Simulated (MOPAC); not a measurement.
# SiH2ICl (SMILES Cl[SiH2]I): PM6-D3H4

Aim: the adiabatic ionisation energy of SiH2ICl at PM6-D3H4, from 2 runs. 

Program for the calculation: MOPAC 23.2.5.

12 further runs of the same task are left out: 12 set aside as unsound or not needed.

### 1 The system as given

The species is SiH2ICl (5 atoms), meant as a singlet with charge 0. As SMILES, `Cl[SiH2]I`. All atoms were displaced at random from a relaxed shape. The run starts from this shape.

Bond lengths: Cl1–Si2 2.048 Å, Si2–I3 2.436 Å, Si2–H4 1.511 Å, Si2–H5 1.506 Å. Angles: Cl1–Si2–I3 111.4°, Cl1–Si2–H4 108.4°, Cl1–Si2–H5 109.0°, I3–Si2–H4 107.7°, I3–Si2–H5 108.7°, H4–Si2–H5 111.7°.

### 2 A geometry optimisation at PM6-D3H4

Contents of mol.mop:

```
GNORM=0.05 BONDS MULLIK CYCLES=300 DISP PM6-D3H4 AUX(PRECISION=6) THREADS=1
ClH2ISi

Cl    -1.735339     0.450098    -0.897772
Si    -0.017851     0.079508     0.154022
I      1.546624    -1.262989    -1.143867
H     -0.378983    -0.705891     1.393760
H      0.639614     1.390717     0.496055
```

Command:

```console
mopac mol.mop
```

mol.out:

```text
MOPAC v23.2.5
PM6-D3H4 CALCULATION RESULTS
[...]
 *  GNORM      - EXIT WHEN GRADIENT NORM DROPS BELOW 0.050
[...]
           Empirical Formula: H2 Cl Si I  =     5 atoms
      MOLECULAR POINT GROUP   :   Cs
[...]
 CYCLE:     1 TIME:   0.016 TIME LEFT:  2.00D  GRAD.:    26.384 HEAT: -35.12921
[...]
 CYCLE:    15 TIME:   0.000 TIME LEFT:  2.00D  GRAD.:     0.037 HEAT: -36.08926
[...]
     SCF FIELD WAS ACHIEVED
[...]
                              SUM =        -36.08926 KCAL/MOL = FINAL HEAT OF FORMATION
          TOTAL ENERGY            =       -605.10422 EV
          ELECTRONIC ENERGY       =      -1223.22485 EV
          CORE-CORE REPULSION     =        618.12064 EV
          COSMO AREA              =        127.58 SQUARE ANGSTROMS
          COSMO VOLUME            =        119.58 CUBIC ANGSTROMS
          GRADIENT NORM           =          0.03733          =       0.01670 PER ATOM
          IONIZATION POTENTIAL    =         10.045922 EV
          HOMO LUMO ENERGIES (EV) =        -10.046 -1.469
          NO. OF FILLED LEVELS    =         10
          MOLECULAR WEIGHT        =        192.4588         POINT GROUP:  Cs
[...]
                             CARTESIAN COORDINATES
   1   Cl       -1.793540852     0.497381327    -0.859324064
   2   Si       -0.016065200     0.049164146     0.102354179
   3    I        1.579807686    -1.270721517    -1.127694612
   4    H       -0.385843045    -0.692006222     1.322316435
   5    H        0.609881727     1.343345663     0.430741875
           Empirical Formula: H2 Cl Si I  =     5 atoms
      MOLECULAR POINT GROUP   :   Cs
[...]
              NET ATOMIC CHARGES AND DIPOLE CONTRIBUTIONS
  ATOM NO.   TYPE          CHARGE      No. of ELECS.   s-Pop       p-Pop       d-Pop
    1         Cl          -0.214648        7.2146     1.99429     5.21831     0.00205
    2         Si           0.418571        3.5814     1.18125     1.74111     0.65908
    3          I          -0.230599        7.2306     1.90623     5.32187     0.00249
    4          H           0.013338        0.9867     0.98666
    5          H           0.013338        0.9867     0.98666
 DIPOLE           X         Y         Z       TOTAL
 POINT-CHG.     0.081     1.035     2.453     2.664
 HYBRID         0.142    -0.613    -1.240     1.391
 SUM            0.223     0.422     1.213     1.303
[...]
 * JOB ENDED NORMALLY *
[...]
```

Run time: 0.12 s. Hardware: 1 thread of AMD EPYC 7R43 (Zen 3), shared host.

Step by step:

| step | energy from the first frame kept (eV) | largest force (eV/Å) |
| --- | --- | --- |
| 0 | 0.0000 | 0.7162 |
| 1 | -0.0183 | 0.3814 |
| 2 | -0.0294 | 0.1512 |
| 3 | -0.0342 | 0.1736 |
| 4 | -0.0360 | 0.1625 |
| 5 | -0.0402 | 0.0682 |
| 6 | -0.0411 | 0.0421 |
| 7 | -0.0414 | 0.0344 |
| 8 | -0.0415 | 0.0309 |
| 9 | -0.0416 | 0.0209 |
| 10 | -0.0416 | 0.0091 |
| 11 | -0.0416 | 0.0030 |
| 12 | -0.0416 | 0.0027 |
| 13 | -0.0416 | 0.0019 |
| 14 | -0.0416 | 0.0009 |

After the run. Bond lengths: Cl1–Si2 2.070 Å, Si2–I3 2.409 Å, Si2–H4 1.475 Å, Si2–H5 1.475 Å. Angles: Cl1–Si2–I3 116.8°, Cl1–Si2–H4 106.1°, Cl1–Si2–H5 106.1°, I3–Si2–H4 108.3°, I3–Si2–H5 108.3°, H4–Si2–H5 111.3°.

### 3 The doublet cation: a geometry optimisation at PM6-D3H4

Contents of input.mop:

```
PM6-D3H4 DISP CHARGE=1 CYCLES=300 GNORM=0.05 AUX(PRECISION=9) THREADS=1
ClH2ISi optimise

Cl    -1.793541 +1     0.497381 +1    -0.859324 +1
Si    -0.016065 +1     0.049164 +1     0.102354 +1
I      1.579808 +1    -1.270722 +1    -1.127695 +1
H     -0.385843 +1    -0.692006 +1     1.322316 +1
H      0.609882 +1     1.343346 +1     0.430742 +1
```

Command:

```console
mopac input.mop
```

input.out:

```text
MOPAC v23.2.5
PM6-D3H4 CALCULATION RESULTS
[...]
 *  GNORM      - EXIT WHEN GRADIENT NORM DROPS BELOW 0.050
[...]
           Empirical Formula: H2 Cl Si I  =     5 atoms
      MOLECULAR POINT GROUP   :   Cs
[...]
 CYCLE:     1 TIME:   0.023 TIME LEFT:  2.00D  GRAD.:    73.379 HEAT:  183.2663
[...]
 CYCLE:    21 TIME:   0.000 TIME LEFT:  2.00D  GRAD.:     0.039 HEAT:  174.2125
[...]
     SCF FIELD WAS ACHIEVED
[...]
                              SUM =        174.21254 KCAL/MOL = FINAL HEAT OF FORMATION
          TOTAL ENERGY            =       -595.97941 EV
          ELECTRONIC ENERGY       =      -1198.57175 EV
          CORE-CORE REPULSION     =        602.59234 EV
          COSMO AREA              =        131.51 SQUARE ANGSTROMS
          COSMO VOLUME            =        123.88 CUBIC ANGSTROMS
          GRADIENT NORM           =          0.03948          =       0.01766 PER ATOM
          IONIZATION POTENTIAL    =         15.190588 EV
          ALPHA SOMO LUMO (EV)    =        -15.899 -6.152
          BETA  SOMO LUMO (EV)    =        -15.191 -8.063
          NO. OF ALPHA ELECTRONS  =         10
          NO. OF BETA  ELECTRONS  =          9
          MOLECULAR WEIGHT        =        192.4588         POINT GROUP:  Cs
[...]
                             CARTESIAN COORDINATES
   1   Cl       -1.830037267     0.513148157    -0.864699599
   2   Si       -0.175285683     0.184033902     0.229916367
   3    I        1.662475384    -1.334561875    -1.179474899
   4    H       -0.340768905    -0.787826406     1.310357965
   5    H        0.694143905     1.350051328     0.382230041
           Empirical Formula: H2 Cl Si I  =     5 atoms
      MOLECULAR POINT GROUP   :   Cs
[...]
              NET ATOMIC CHARGES AND DIPOLE CONTRIBUTIONS
  ATOM NO.   TYPE          CHARGE      No. of ELECS.   s-Pop       p-Pop       d-Pop
    1         Cl          -0.065087        7.0651     1.99472     5.06796     0.00241
    2         Si           0.746120        3.2539     1.17609     1.52432     0.55347
    3          I           0.302921        6.6971     1.95560     4.73934     0.00215
    4          H           0.007825        0.9922     0.99217
    5          H           0.008221        0.9918     0.99178
 DIPOLE           X         Y         Z       TOTAL
 POINT-CHG.    -1.155     2.211     3.739     4.495
 HYBRID         0.075    -0.389    -0.804     0.897
 SUM           -1.080     1.822     2.935     3.619
[...]
                    (S**2)  =    0.758229
[...]
 * JOB ENDED NORMALLY *
[...]
```

It took 0.18 s on 1 thread of AMD EPYC 7R43 (Zen 3), shared host.

The path in brief:

| step | energy from the first frame kept (eV) | largest force (eV/Å) |
| --- | --- | --- |
| 0 | 0.0000 | 2.7689 |
| 1 | -0.2339 | 1.7431 |
| 2 | -0.2983 | 2.0578 |
| 3 | -0.3816 | 0.1970 |
| 4 | -0.3846 | 0.1552 |
| 5 | -0.3878 | 0.0998 |
| 6 | -0.3890 | 0.0792 |
| 7 | -0.3898 | 0.0532 |
| 8 | -0.3902 | 0.0391 |
| 9 | -0.3911 | 0.0456 |
| 10 | -0.3918 | 0.0361 |
| 11 | -0.3925 | 0.0159 |
| 12 | -0.3926 | 0.0064 |
| 13 | -0.3926 | 0.0048 |
| 14 | -0.3926 | 0.0043 |
| 15 | -0.3926 | 0.0037 |
| 16 | -0.3926 | 0.0023 |
| 17 | -0.3926 | 0.0019 |
| 18 | -0.3926 | 0.0018 |
| 19 | -0.3926 | 0.0014 |
| 20 | -0.3926 | 0.0010 |

After the run. Bond lengths: Cl1–Si2 2.011 Å, Si2–I3 2.769 Å, Si2–H4 1.463 Å, Si2–H5 1.462 Å. Angles: Cl1–Si2–I3 111.0°, Cl1–Si2–H4 114.7°, Cl1–Si2–H5 114.5°, I3–Si2–H4 95.0°, I3–Si2–H5 95.5°, H4–Si2–H5 121.3°.

### 4 Results

Level: PM6-D3H4.

```
                                                               quantity           value
                               run 1, PM6-D3H4: total energy at the end    -22.23717 Eh
                                         run 1, PM6-D3H4: dipole moment          1.30 D
                                           run 1, PM6-D3H4: HOMO energy       -10.05 eV
                                           run 1, PM6-D3H4: LUMO energy        -1.47 eV
                                         run 1, PM6-D3H4: HOMO–LUMO gap         8.58 eV
                                     run 1, PM6-D3H4: dispersion energy    -0.73 kJ/mol
                                     run 1, PM6-D3H4: heat of formation  -36.1 kcal/mol
                                doublet cation: total energy at the end    -21.90184 Eh
                             doublet cation: HOMO energy (over α and β)       -15.19 eV
                             doublet cation: LUMO energy (over α and β)        -8.06 eV
                                      doublet cation: dispersion energy    -1.07 kJ/mol
                                      doublet cation: heat of formation  174.2 kcal/mol
                                                   doublet cation: ⟨S²⟩           0.758
adiabatic ionisation energy (to the doublet cation, no zero-point term)        9.120 eV
```

**Reading.** The adiabatic ionisation energy (to the doublet cation, no zero-point term) is 9.12 eV (880 kJ/mol). The optimisation (run 1, PM6-D3H4) took 14 steps and changed the energy by -0.042 eV. The optimisation (doublet cation) took 20 steps and changed the energy by -0.393 eV.
